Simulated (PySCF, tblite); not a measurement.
**C3H7FGeO2: geometry, infrared bands and NMR shifts**

Wanted: the infrared bands and NMR shifts of C3H7FGeO2 (`[CH3][GeH2][C](=O)OCF`), by calculation.

Computed with tblite 0.8.0 and PySCF 2.14.0, with density-fitted response routines of our own, on a single molecule in the gas phase. Atoms are numbered from 0 throughout.

## (1) Starting geometry

14 atoms, charge 0, multiplicity 1; geometry from: force field or distance geometry start.

Bonds of the start (Å): C0–Ge1 1.94, Ge1–C2 1.93, C2–O3 1.25, C2–O4 1.39, O4–C5 1.42, C5–F6 1.39, C0–H7 1.11, C0–H8 1.11, C0–H9 1.10, Ge1–H10 1.54, Ge1–H11 1.56, C5–H12 1.10, C5–H13 1.11.

## (2) Geometry optimisation with GFN2-xTB

What the job is given:

```
{"job": {"kind": "relax", "xc": "GFN2-xTB", "basis": "xTB"}, "charge": 0, "multiplicity": 1}
C     -2.157700     0.885200     0.043600
Ge    -1.336200    -0.632900    -0.834900
C      0.467300    -0.845800    -0.167600
O      0.961000    -1.986900    -0.098200
O      1.197000     0.290200     0.178100
C      2.530400     0.217200     0.646700
F      3.000400     1.496900     0.900100
H     -3.197300     1.009600    -0.326600
H     -2.180300     0.719500     1.142400
H     -1.589100     1.804300    -0.177000
H     -1.299800    -0.404600    -2.358300
H     -2.150300    -1.921200    -0.511100
H      3.180400    -0.257100    -0.104900
H      2.573500    -0.374800     1.585800
```

The run is started by

```
> OMP_NUM_THREADS=1 python probes_run.py task.json out
```

This one command runs all jobs of the session in turn.

The program printed:

```text
step      E/eV     max force
  0    -673.62804    3.741
  1    -673.74324    3.930
  2    -673.85201    0.611
  3    -673.87893    0.551
  4    -673.93486    0.487
  5    -673.95171    0.390
  6    -673.97238    0.268
  7    -673.98147    0.294
  8    -673.99074    0.233
  9    -673.99601    0.170
 10    -673.99870    0.098
 11    -674.00010    0.099
 12    -674.00169    0.128
 13    -674.00343    0.113
 14    -674.00472    0.074
 15    -674.00539    0.068
 16    -674.00585    0.062
 17    -674.00634    0.065
 18    -674.00680    0.059
 19    -674.00713    0.040
 20    -674.00739    0.044
 21    -674.00768    0.060
 22    -674.00802    0.069
 23    -674.00835    0.058
 24    -674.00861    0.044
 25    -674.00886    0.051
 26    -674.00918    0.060
 27    -674.00957    0.077
 28    -674.00999    0.062
 29    -674.01036    0.044
 30    -674.01067    0.041
 31    -674.01097    0.054
 32    -674.01132    0.064
 33    -674.01177    0.049
 34    -674.01226    0.063
 35    -674.01269    0.052
 36    -674.01298    0.048
 37    -674.01317    0.041
 38    -674.01336    0.034
 39    -674.01356    0.041
 40    -674.01374    0.046
 41    -674.01389    0.035
 42    -674.01401    0.028
 43    -674.01414    0.028
 44    -674.01428    0.034
 45    -674.01439    0.036
 46    -674.01448    0.036
 47    -674.01457    0.030
 48    -674.01467    0.027
 49    -674.01478    0.029
 50    -674.01487    0.028
 51    -674.01497    0.031
 52    -674.01510    0.029
 53    -674.01526    0.037
 54    -674.01544    0.045
 55    -674.01561    0.044
 56    -674.01579    0.043
 57    -674.01603    0.051
 58    -674.01630    0.056
 59    -674.01654    0.034
 60    -674.01669    0.026
 61    -674.01681    0.032
 62    -674.01693    0.045
 63    -674.01707    0.040
 64    -674.01720    0.027
 65    -674.01731    0.050
 66    -674.01748    0.054
 67    -674.01777    0.071
 68    -674.01828    0.069
 69    -674.01864    0.050
 70    -674.01886    0.079
 71    -674.01902    0.065
 72    -674.01922    0.044
 73    -674.01950    0.070
 74    -674.01969    0.060
 75    -674.01988    0.043
 76    -674.02008    0.038
 77    -674.02043    0.049
 78    -674.02127    0.070
 79    -674.01897    0.590
 80    -674.02352    0.201
 81    -674.02544    0.145
 82    -673.97609    2.228
 83    -674.02701    0.073
 84    -674.02093    0.511
 85    -674.02935    0.122
 86    -674.03221    0.123
 87    -674.02307    1.014
 88    -674.03058    0.234
 89    -674.01625    0.519
 90    -674.03691    0.163
 91    -674.04048    0.082
 92    -674.02283    1.440
 93    -674.04303    0.100
 94    -674.04461    0.118
 95    -674.04087    0.908
 96    -674.04836    0.102
 97    -674.04986    0.122
 98    -674.05133    0.408
 99    -674.05425    0.158
100    -674.05620    0.082
101    -674.06378    0.150
102    -674.06660    0.176
103    -674.06785    0.077
104    -674.06854    0.077
105    -674.06909    0.058
106    -674.06991    0.064
107    -674.07058    0.075
108    -674.07142    0.072
109    -674.07260    0.090
110    -674.07401    0.083
111    -674.07569    0.079
112    -674.07733    0.100
113    -674.07830    0.104
114    -674.07878    0.102
115    -674.07912    0.049
116    -674.07940    0.063
117    -674.07963    0.032
118    -674.07975    0.019
119    -674.07980    0.015
120    -674.07983    0.012
121    -674.07985    0.011
122    -674.07987    0.008
```

Step by step: (not every step is listed)

```
step  energy from step 0 (eV)  largest force (eV/Å)
   0                   0.0000                3.7412
   1                  -0.1152                3.9299
   2                  -0.2240                0.6111
   3                  -0.2509                0.5506
   4                  -0.3068                0.4870
   5                  -0.3237                0.3902
   6                  -0.3443                0.2682
   7                  -0.3534                0.2942
   8                  -0.3627                0.2331
  18                  -0.3788                0.0586
  28                  -0.3819                0.0616
  38                  -0.3853                0.0335
  48                  -0.3866                0.0270
  58                  -0.3883                0.0559
  68                  -0.3902                0.0685
  78                  -0.3932                0.0704
  88                  -0.4025                0.2338
  98                  -0.4233                0.4079
 108                  -0.4434                0.0719
 117                  -0.4516                0.0316
 118                  -0.4517                0.0191
 119                  -0.4518                0.0146
 120                  -0.4518                0.0117
 121                  -0.4518                0.0112
 122                  -0.4518                0.0079
```

Distances of close pairs at the start and the end, largest changes first:

```
   bond  before (Å)  after (Å)  change (Å)
Ge1–H11       1.558      1.501      -0.057
  C2–O3       1.245      1.195      -0.050
 Ge1–C2       1.935      1.983      +0.048
Ge1–H10       1.541      1.501      -0.040
  C2–O4       1.394      1.357      -0.037
 C0–Ge1       1.937      1.968      +0.031
  C5–F6       1.387      1.362      -0.024
  C0–H7       1.111      1.087      -0.024
```

The next job starts from the end point, and lists it.

## (3) Harmonic vibrations with GFN2-xTB

What the job is given:

```
{"job": {"kind": "ir", "xc": "GFN2-xTB", "basis": "xTB"}, "charge": 0, "multiplicity": 1}
C     -2.272261     0.875204     0.072734
Ge    -1.252803    -0.566523    -0.795436
C      0.430258    -0.845470     0.215382
O      0.646169    -1.580258     1.132663
O      1.354087    -0.002054    -0.310104
C      2.601614     0.090080     0.304097
F      2.612110     1.159932     1.147495
H     -3.173117     1.105804    -0.489638
H     -2.559290     0.578887     1.079178
H     -1.666360     1.776039     0.139214
H     -0.866513    -0.205615    -2.200413
H     -2.026232    -1.853296    -0.814460
H      3.358026     0.271930    -0.466734
H      2.813634    -0.805135     0.904118
```

The program printed:

```text
mode    cm-1     km/mol
  1      18.5      2.42
  2      50.8      5.47
  3      71.5      2.73
  4     123.2      0.41
  5     135.2      5.28
  6     164.6      2.31
  7     301.3     12.39
  8     324.0     28.67
  9     413.3     37.32
 10     458.1      0.25
 11     555.1     81.00
 12     589.8     25.97
 13     600.0     27.45
 14     659.6    128.02
 15     755.5     13.08
 16     791.0    271.52
 17     823.0     69.83
 18     825.5     80.70
 19     973.5     34.64
 20    1013.3    289.51
 21    1061.8    181.83
 22    1088.7     33.19
 23    1226.9      1.27
 24    1311.5      3.72
 25    1314.7      5.57
 26    1395.9      3.41
 27    1443.1      1.00
 28    1445.6      0.79
 29    1779.5    341.07
 30    1969.6    212.32
 31    2033.7    510.28
 32    2924.8     13.72
 33    2957.4     13.73
 34    3009.1      6.65
 35    3010.5     17.46
 36    3020.1     14.56
```

Which atoms move in the most intense modes:

```
cm⁻¹  km/mol                                atoms
 555    81.0  O4 29 %, C2 24 %, H10 20 %, F6 14 %
 660   128.0          H10 36 %, H11 29 %, C2 19 %
 791   271.5          H7 25 %, H10 21 %, H11 21 %
1013   289.5            C5 53 %, F6 22 %, O4 18 %
1062   181.8   O4 33 %, C5 24 %, C2 22 %, F6 15 %
1780   341.1                     C2 60 %, O3 39 %
1970   212.3                   H10 51 %, H11 48 %
2034   510.3                   H11 50 %, H10 48 %
```

## (4) NMR shieldings: PBE0/pcSseg-1

The job, as its differences from that of step 3:

```diff
@@ -1,2 +1,2 @@
-{"job": {"kind": "ir", "xc": "GFN2-xTB", "basis": "xTB"}, "charge": 0, "multiplicity": 1}
+{"job": {"kind": "nmr", "xc": "PBE0", "basis": "pcSseg-1"}, "charge": 0, "multiplicity": 1}
 C     -2.272261     0.875204     0.072734
```

Level: GIAO PBE0/pcSseg-1 NMR shielding, non-relativistic, gas phase.

The program printed:

```text
coarse grid: 55920 points
cycle   1  E = -2444.6998290314  dE =  2.723e-01  |g| = 1.285e+00  |ddm| = 3.382e+00
cycle   2  E = -2444.2623576832  dE =  4.375e-01  |g| = 1.975e+00  |ddm| = 1.694e+00
cycle   3  E = -2444.8756250693  dE = -6.133e-01  |g| = 4.590e-01  |ddm| = 1.306e+00
cycle   4  E = -2444.9111109927  dE = -3.549e-02  |g| = 1.180e-01  |ddm| = 3.036e-01
cycle   5  E = -2444.9131773546  dE = -2.066e-03  |g| = 3.603e-02  |ddm| = 7.371e-02
cycle   6  E = -2444.9133688594  dE = -1.915e-04  |g| = 8.653e-03  |ddm| = 2.108e-02
cycle   7  E = -2444.9133807141  dE = -1.185e-05  |g| = 2.112e-03  |ddm| = 6.075e-03
cycle   8  E = -2444.9133813629  dE = -6.488e-07  |g| = 6.793e-04  |ddm| = 1.386e-03
final grid: 118288 points
cycle   9  E = -2444.9133690107  dE =  4.770e-08  |g| = 1.028e-03  |ddm| = 1.361e-03
cycle  10  E = -2444.9133687038  dE =  3.068e-07  |g| = 1.718e-03  |ddm| = 1.417e-03
cycle  11  E = -2444.9133691539  dE = -4.501e-07  |g| = 2.657e-04  |ddm| = 9.513e-04
cycle  12  E = -2444.9133691660  dE = -1.204e-08  |g| = 1.725e-05  |ddm| = 1.549e-04
cycle  13  E = -2444.9133691660  dE = -3.638e-11  |g| = 7.060e-06  |ddm| = 1.441e-05
converged SCF energy = -2444.9133691660

GIAO shielding tensors (ppm)
atom      isotropic    diamagn.    paramagn.     s11        s22        s33       span
  0 C      193.465     250.965     -57.500    188.328    194.492    197.574      9.245
  1 Ge    1504.542    2754.266   -1249.724   1481.638   1496.724   1535.265     53.627
  2 C        0.700     255.751    -255.050   -113.259     48.951     66.409    179.668
  3 O     -162.861     403.059    -565.920   -529.250   -257.160    297.827    827.077
  4 O       70.228     404.198    -333.970   -130.973    128.063    213.595    344.568
  5 C       93.978     235.672    -141.694     63.782     82.625    135.529     71.747
  6 F      345.398     472.776    -127.378    221.823    362.689    451.682    229.859
  7 H       31.267      27.857       3.410     26.121     27.538     40.142     14.021
  8 H       30.986      29.817       1.170     25.840     28.159     38.961     13.121
  9 H       30.963      31.226      -0.263     25.388     28.812     38.690     13.303
 10 H       27.336      29.012      -1.676     20.803     22.801     38.404     17.601
 11 H       27.576      28.457      -0.881     21.264     22.310     39.153     17.888
 12 H       26.379      26.902      -0.523     21.609     26.440     31.086      9.477
 13 H       24.713      27.792      -3.079     20.996     25.618     27.524      6.528
```

It took 41 s on 1 thread of Arm Neoverse N1, shared host; peak memory 0.85 GiB.

The references, computed at this level on geometries of the same kind, shield at (ppm): 1H TMS 31.72, 13C TMS 186.9, 19F CFCl3 170.9, 17O H2O 336.1, 73Ge GeMe4 1331. Their shielding less the atom's gives the shift. The references are single molecules in the gas phase, so shifts against H2O, NH3, PH3, H3PO4 or CFCl3 are not on the usual liquid scales and can be off by tens of ppm. Atoms listed in one row are averaged.

```
     atoms                               environment  σ (ppm)  δ (ppm)
        C2                           carbonyl carbon      0.7    186.2
        C5                 sp3 CH2 bonded to F and O     94.0     92.9
        C0                methyl carbon bonded to Ge    193.5     -6.5
  H12, H13  hydrogen on an sp3 CH2 bonded to F and O    25.55     6.17
  H10, H11     hydrogen on a germanium bonded to 2 C    27.46     4.26
H7, H8, H9  hydrogen on a methyl carbon bonded to Ge    31.07     0.64
       Ge1              germanium bonded to 2 C, 2 H     1505     -174
        O3                     ester carbonyl oxygen   -162.9    498.9
        O4                       ester alkoxy oxygen     70.2    265.9
        F6                 fluorine on an sp3 carbon    345.4   -174.5
```

The run also stored atomic charges by several schemes (e):

```
atoms  Mulliken    IAO  Hirshfeld  ESP fit
   C0     -0.55  -0.67      -0.20    -0.32
  Ge1      0.48   0.62       0.34     0.37
   C2      0.20   0.30       0.13     0.49
   O3     -0.38  -0.42      -0.24    -0.46
   O4     -0.47  -0.35      -0.11    -0.38
   C5      0.37   0.21       0.09     0.31
   F6     -0.32  -0.31      -0.12    -0.23
```

Mayer bond orders: C0–Ge1 1.02, Ge1–C2 0.72, C2–O3 1.93, C2–O4 0.99, O4–C5 0.92, C5–F6 0.94.

## (5) Summary of results

```
                                                              quantity                  value
                             strongest single infrared mode (GFN2-xTB)  2034 cm⁻¹, 510 km/mol
                                          zero-point energy (GFN2-xTB)          58.1 kcal/mol
                                13C shifts against TMS (PBE0/pcSseg-1)  186.2, 92.9, -6.5 ppm
1H shifts against TMS (PBE0/pcSseg-1, means over atoms taken as alike)   6.17, 4.26, 0.64 ppm
                             73Ge shifts against GeMe4 (PBE0/pcSseg-1)               -174 ppm
                                17O shifts against H2O (PBE0/pcSseg-1)       498.9, 265.9 ppm
                              19F shifts against CFCl3 (PBE0/pcSseg-1)             -174.5 ppm
```

In words: Over 122 steps the energy fell by 0.452 eV; of the close pairs, Ge1–H11 changed most, 1.558 to 1.501 Å. No mode is imaginary among the 36: a minimum at this level. The strongest single mode, at 2034 cm⁻¹, moves mainly H11 and H10. GFN2-xTB is a fitted tight-binding method: band positions and strengths are rough. Its intensities can rank the bands wrongly. The most deshielded hydrogen is H12, H13 (mean) (hydrogen on an sp3 CH2 bonded to F and O), at 6.17 ppm: its carbon carries F and O, which withdraws density. At PBE0/pcSseg-1: Shielding is most anisotropic at O3 (span 827 ppm, paramagnetic term -566 ppm). Spin-orbit coupling is left out, which matters for shieldings and couplings at and beside the heavy atoms.
